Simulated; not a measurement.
# SrIrO3 (P4/mmm): magnetic orders compared

Aim: compare the state of SrIrO3 (P4/mmm) with parallel moments with one other state at the same geometry.

Computed with an electronic-structure code (DFT PBE+U (U_eff = 2 eV on Ir 5d), scalar-relativistic, plane waves, PAW, unless a step's input says otherwise).

## 1. The structure to begin with

The structure is tetragonal, space group P4/mmm (No. 123). Conventional cell: a = 3.990 Å, b = 3.990 Å, c = 4.010 Å, α = 90.00°, β = 90.00°, γ = 90.00°. Ir (site symmetry 4/mmm) has 6 O at 1.99 to 2.00 Å as nearest neighbours. Sr (site symmetry 4/mmm) has 12 O at 2.82 to 2.83 Å as nearest neighbours. O (site symmetry mmm) has 2 Ir at 1.99 Å and 4 Sr at 2.83 Å as nearest neighbours. O (site symmetry 4/mmm) has 2 Ir at 2.00 Å and 4 Sr at 2.82 Å as nearest neighbours.

Coordinates:

```cif
data_structure
_symmetry_space_group_name_H-M 'P 1'
_symmetry_Int_Tables_number 1
_cell_length_a 3.9896
_cell_length_b 3.9896
_cell_length_c 8.0194
_cell_angle_alpha 90.000
_cell_angle_beta 90.000
_cell_angle_gamma 90.000
_cell_volume 127.64
loop_
_atom_site_label
_atom_site_type_symbol
_atom_site_fract_x
_atom_site_fract_y
_atom_site_fract_z
_atom_site_occupancy
Ir1 Ir 0.00000 0.00000 0.24998 1
Ir2 Ir 0.00000 0.00000 0.75002 1
Sr1 Sr 0.50000 0.50000 0.50000 1
Sr2 Sr 0.50000 0.50000 0.00000 1
O1 O 0.00000 0.50000 0.24999 1
O2 O 0.00000 0.50000 0.75001 1
O3 O 0.50000 0.00000 0.24999 1
O4 O 0.50000 0.00000 0.75001 1
O5 O 0.00000 0.00000 0.50000 1
O6 O 0.00000 0.00000 0.00000 1
```

This cell comes from an earlier session at PBE+U (U_eff = 2 eV on Ir 5d): 12.764 Å³/atom at 0.00 GPa, on a 6×6×4 mesh.

## 2. Coarse mesh, to find the state of the open shells

Input file input.yaml:

```yaml
crystal:
  lattice:
    - [3.9895977119, 0.0, 0.0]
    - [0.0, 3.9895977119, 0.0]
    - [0.0, 0.0, 8.0193938543]
  atoms:
    - { symbol: Ir, position: [0.0, 0.0, 0.2499834901], spin: 1.0 }
    - { symbol: Ir, position: [0.0, 0.0, 0.7500165099], spin: -1.0 }
    - { symbol: Sr, position: [0.5, 0.5, 0.5] }
    - { symbol: Sr, position: [0.5, 0.5, 0.0] }
    - { symbol: O, position: [0.0, 0.5, 0.2499904524] }
    - { symbol: O, position: [0.0, 0.5, 0.7500095476] }
    - { symbol: O, position: [0.5, 0.0, 0.2499904524] }
    - { symbol: O, position: [0.5, 0.0, 0.7500095476] }
    - { symbol: O, position: [0.0, 0.0, 0.5] }
    - { symbol: O, position: [0.0, 0.0, 0.0] }
basis:
  ecutwfc: 420
  ecutrho_ratio: 4
kpoints:
  mp_grid: { grid: [4, 4, 2] }
hamiltonian:
  xc: pbe
  hubbard: { sites: [{ species: Ir, l: d, u_eff: 2.0 }] }
scf:
  occupations: { method: gaussian, width: 0.05 }
output:
  forces: true
  stress: true
  eigenvalues: true
  populations: true
  hubbard: { sites: [{ species: Ir, l: d }] }
magnetization:
  spin_polarized: true
```

Run with:

```console
$ dft run input.yaml --threads 4 --pin off --max-ram 10240MiB --backend cpu --events-out ev --progress --plain --runs-dir out
```

Output, shortened:

```text
Warning: RAYON_NUM_THREADS=4 ignored (pool sized by the plan → 4); use --threads N
Ir: projections on atomic orbitals take those of the free atom [Kr 4d10 4f14] 5s2 5p6 5d7 6s2, of charge +0.00 (hamiltonian.pseudopotentials.projection_atoms); the dataset's partial waves leave at most 8.4e-5 of an orbital's norm unspanned inside its sphere
Sr: projections on atomic orbitals take those of the free atom [Ar 3d10] 4s2 4p6 5s2, of charge +0.00 (hamiltonian.pseudopotentials.projection_atoms); the dataset's partial waves leave at most 2.8e-6 of an orbital's norm unspanned inside its sphere
O: projections on atomic orbitals take those of the free atom [He] 2s2 2p4, of charge +0.00 (hamiltonian.pseudopotentials.projection_atoms); the dataset's partial waves leave at most 1.9e-8 of an orbital's norm unspanned inside its sphere
[...]
Pseudopotentials: kind: paw
Pseudopotential: Ir, paw, valence charge 17, recommended cutoff 420 eV (normal), Ir.paw
Pseudopotential: Sr, paw, valence charge 10, recommended cutoff 420 eV (normal), Sr.paw
Pseudopotential: O, paw, valence charge 6, recommended cutoff 420 eV (normal), O.paw
Functional definition: PBE
[...]
Crystal: 10 atoms, lattice volume = 127.644 Å³
Basis set: ecut = 420 eV, 2475 PW (Γ), exchange–correlation on 54×54×108 points (8 copies of the dense FFT grid, shifted against one another)
Bands: 56, of which v1, the nominal top of the filled ones, is band 45 counted from 1 (44 counted from 0)
Symmetry: 8 space group operations
Space group: P4mm (ITA 99), of the structure as read, at distance tolerance 5.0e-5 Å
[...]
WARN: an SCF from ferromagnetic starting moments (-1.00, -1.00, 0.00, 0.00, 0.00, 0.00, 0.00, 0.00, 0.00, 0.00 Bohr magnetons, atom by atom) was not made, by what the run has read of turns of its moments that order reads lower: the deck asks for what bars it, or types moments that do [...]
--- Stress (GPa, compression-positive) ---
       -0.954294       0.000000       0.000000
        0.000000      -0.954294       0.000000
        0.000000       0.000000       0.714136
  P = ⅓ Tr σ = -0.3982 GPa (-3.982 kbar)
--- Band table (eV; the first three rows and the last of 24) ---
[...]
Occupation matrices written to <dir>
--- Löwdin populations: 10 sites ---
  site symbol       q [e]    m [muB]
     0     Ir     15.5624     0.5138
     1     Ir     15.5623    -0.5143
     2     Sr      8.3123     0.0000
     3     Sr      8.3123     0.0000
     4      O      6.9025     0.1816
     5      O      6.9025    -0.1816
     6      O      6.9025     0.1816
     7      O      6.9025    -0.1816
     8      O      6.9386    -0.0002
     9      O      6.9385    -0.0002
  spilling = 0.008484 (of n_electrons = 90.000000)
--- Occupation matrices: 2 shells (run DFT+U table (all-electron-ortho-atomic); ε = 2.52e-3) ---
  Ir0 d_5D: site group C4v (4mm)
  Ir0 d_5D up     Tr n = 3.7911  λ = 0.405 0.454 0.970 0.970 0.991  [z2 1.00 (Eg 1.00) A1(1.00) | x2-y2 1.00 (Eg 1.00) B1(1.00) | 2× xz 0.50 (T2g 1.00) E(1.00) | xy 1.00 (T2g 1.00) B2(1.00)]
  Ir0 d_5D dn     Tr n = 3.2780  λ = 0.389 0.392 0.777 0.860 0.860  [x2-y2 1.00 (Eg 1.00) B1(1.00) | z2 1.00 (Eg 1.00) A1(1.00) | xy 1.00 (T2g 1.00) B2(1.00) | 2× xz 0.50 (T2g 1.00) E(1.00)]
  Ir1 d_5D: site group C4v (4mm)
  Ir1 d_5D up     Tr n = 3.2778  λ = 0.389 0.392 0.777 0.860 0.860  [x2-y2 1.00 (Eg 1.00) B1(1.00) | z2 1.00 (Eg 1.00) A1(1.00) | xy 1.00 (T2g 1.00) B2(1.00) | 2× xz 0.50 (T2g 1.00) E(1.00)]
  Ir1 d_5D dn     Tr n = 3.7913  λ = 0.406 0.454 0.970 0.970 0.991  [z2 1.00 (Eg 1.00) A1(1.00) | x2-y2 1.00 (Eg 1.00) B1(1.00) | 2× xz 0.50 (T2g 1.00) E(1.00) | xy 1.00 (T2g 1.00) B2(1.00)]
  Tr n, λ and their labels are of the run-group-symmetrised matrices; stabiliser: 16 of 32 elements of G0×{1,Θ} (closed), max defect 1.9e-4 at τ = 5.3e-4
```

Caution: the run may have ended on a state that is not the lowest.

Run time: 28 s. Hardware: 4 threads of Arm Neoverse V2, shared host; peak memory 0.79 GiB.

In short: volume 12.764 Å³/atom, pressure -0.40 GPa, metallic, moments in the atoms' spheres Ir 0.42, -0.42; O 0.15, -0.15 μB.

## 3. Antiferromagnetic, in the cell as typed

Edit input.yaml of step 2 so:

```diff
@@ -20,3 +20,3 @@
 kpoints:
-  mp_grid: { grid: [4, 4, 2] }
+  mp_grid: { grid: [6, 6, 4] }
 hamiltonian:
@@ -26,2 +26,3 @@
   occupations: { method: gaussian, width: 0.05 }
+  lower_state_search: "off"
 output:
@@ -34 +35,7 @@
   spin_polarized: true
+checkpoint:
+  read: start.run
+  write: ck
+  compress: false
+  write_wavefunctions: false
+  write_every: 100000
```

start.run holds the state that an earlier run reached from these same starting moments.

Run with:

```console
$ dft run input.yaml --threads 4 --pin off --max-ram 10240MiB --backend cpu --events-out ev --progress --plain --runs-dir out
```

Output, shortened:

```text
Warning: RAYON_NUM_THREADS=4 ignored (pool sized by the plan → 4); use --threads N
Ir: projections on atomic orbitals take those of the free atom [Kr 4d10 4f14] 5s2 5p6 5d7 6s2, of charge +0.00 (hamiltonian.pseudopotentials.projection_atoms); the dataset's partial waves leave at most 8.4e-5 of an orbital's norm unspanned inside its sphere
Sr: projections on atomic orbitals take those of the free atom [Ar 3d10] 4s2 4p6 5s2, of charge +0.00 (hamiltonian.pseudopotentials.projection_atoms); the dataset's partial waves leave at most 2.8e-6 of an orbital's norm unspanned inside its sphere
O: projections on atomic orbitals take those of the free atom [He] 2s2 2p4, of charge +0.00 (hamiltonian.pseudopotentials.projection_atoms); the dataset's partial waves leave at most 1.9e-8 of an orbital's norm unspanned inside its sphere
[...]
[... 2 set-up lines as earlier in the session ...]
[...]
WARN: this result may not be the lowest state: it starts from a saved state, and a run that led to that state saw a lower one. See that run's warnings
[...]
     8      O      6.9324     0.0000
     9      O      6.9323     0.0000
  spilling = 0.008434 (of n_electrons = 90.000000)
--- Occupation matrices: 2 shells (run DFT+U table (all-electron-ortho-atomic); ε = 4.89e-4) ---
  Ir0 d_5D: site group C4v (4mm)
  Ir0 d_5D up     Tr n = 3.7369  λ = 0.409 0.410 0.965 0.965 0.989  [x2-y2 1.00 (Eg 1.00) B1(1.00) | z2 1.00 (Eg 1.00) A1(1.00) | 2× xz 0.50 (T2g 1.00) E(1.00) | xy 1.00 (T2g 1.00) B2(1.00)]
  Ir0 d_5D dn     Tr n = 3.3372  λ = 0.400 0.400 0.789 0.874 0.874  [z2 1.00 (Eg 1.00) A1(1.00) | x2-y2 1.00 (Eg 1.00) B1(1.00) | xy 1.00 (T2g 1.00) B2(1.00) | 2× xz 0.50 (T2g 1.00) E(1.00)]
  Ir1 d_5D: site group C4v (4mm)
  Ir1 d_5D up     Tr n = 3.3372  λ = 0.400 0.400 0.789 0.874 0.874  [z2 1.00 (Eg 1.00) A1(1.00) | x2-y2 1.00 (Eg 1.00) B1(1.00) | xy 1.00 (T2g 1.00) B2(1.00) | 2× xz 0.50 (T2g 1.00) E(1.00)]
  Ir1 d_5D dn     Tr n = 3.7369  λ = 0.409 0.410 0.965 0.965 0.989  [x2-y2 1.00 (Eg 1.00) B1(1.00) | z2 1.00 (Eg 1.00) A1(1.00) | 2× xz 0.50 (T2g 1.00) E(1.00) | xy 1.00 (T2g 1.00) B2(1.00)]
  Tr n, λ and their labels are of the run-group-symmetrised matrices; stabiliser: 16 of 32 elements of G0×{1,Θ} (closed), max defect 2.0e-6 at τ = 1.0e-4
```

Wall time 15 s (4 threads of Arm Neoverse V2, shared host); peak memory 0.7 GiB.

Read off: volume 12.764 Å³/atom, pressure -0.63 GPa, metallic, moments in the atoms' spheres Ir 0.33, -0.33; O 0.12, -0.12 μB.

In this order, neighbours among magnetic atoms: 4 of 6 parallel, 4 of 12 parallel (shell by shell, nearest first).

## 4. Comparison

| order | above the lowest (meV/atom) | largest moment (μB) | pressure (GPa) | gap on the mesh (eV) | order kept |
| --- | --- | --- | --- | --- | --- |
| ferromagnetic | 0.0 | 0.48 | 0.0 | 0.00 | yes |
| antiferromagnetic, in the cell as typed | 1.4 | 0.33 | -0.6 | 0.00 | yes |

The first row is the run of the earlier session that started with parallel moments (-3436.0581 eV/atom).

## 5. Outcome

| quantity | value |
| --- | --- |
| orders tried | 2 |
| lowest | ferromagnetic |
| largest moment there | 0.48 μB |
| next above it | antiferromagnetic, in the cell as typed, 1.4 meV/atom |

What this shows: Of the orders that kept their pattern, the lowest is: ferromagnetic. The next lies 1.4 meV/atom higher, too close to settle here. Only these orders were tried, at zero temperature; the one found in experiment may not be among them. With a Hubbard U or exact exchange the result depends on the state in which the open shell ends, and a lower one can't be excluded. Spin–orbit coupling is left out, though the cell holds Ir; in elements this heavy it can shift levels and gaps by tenths of an eV.
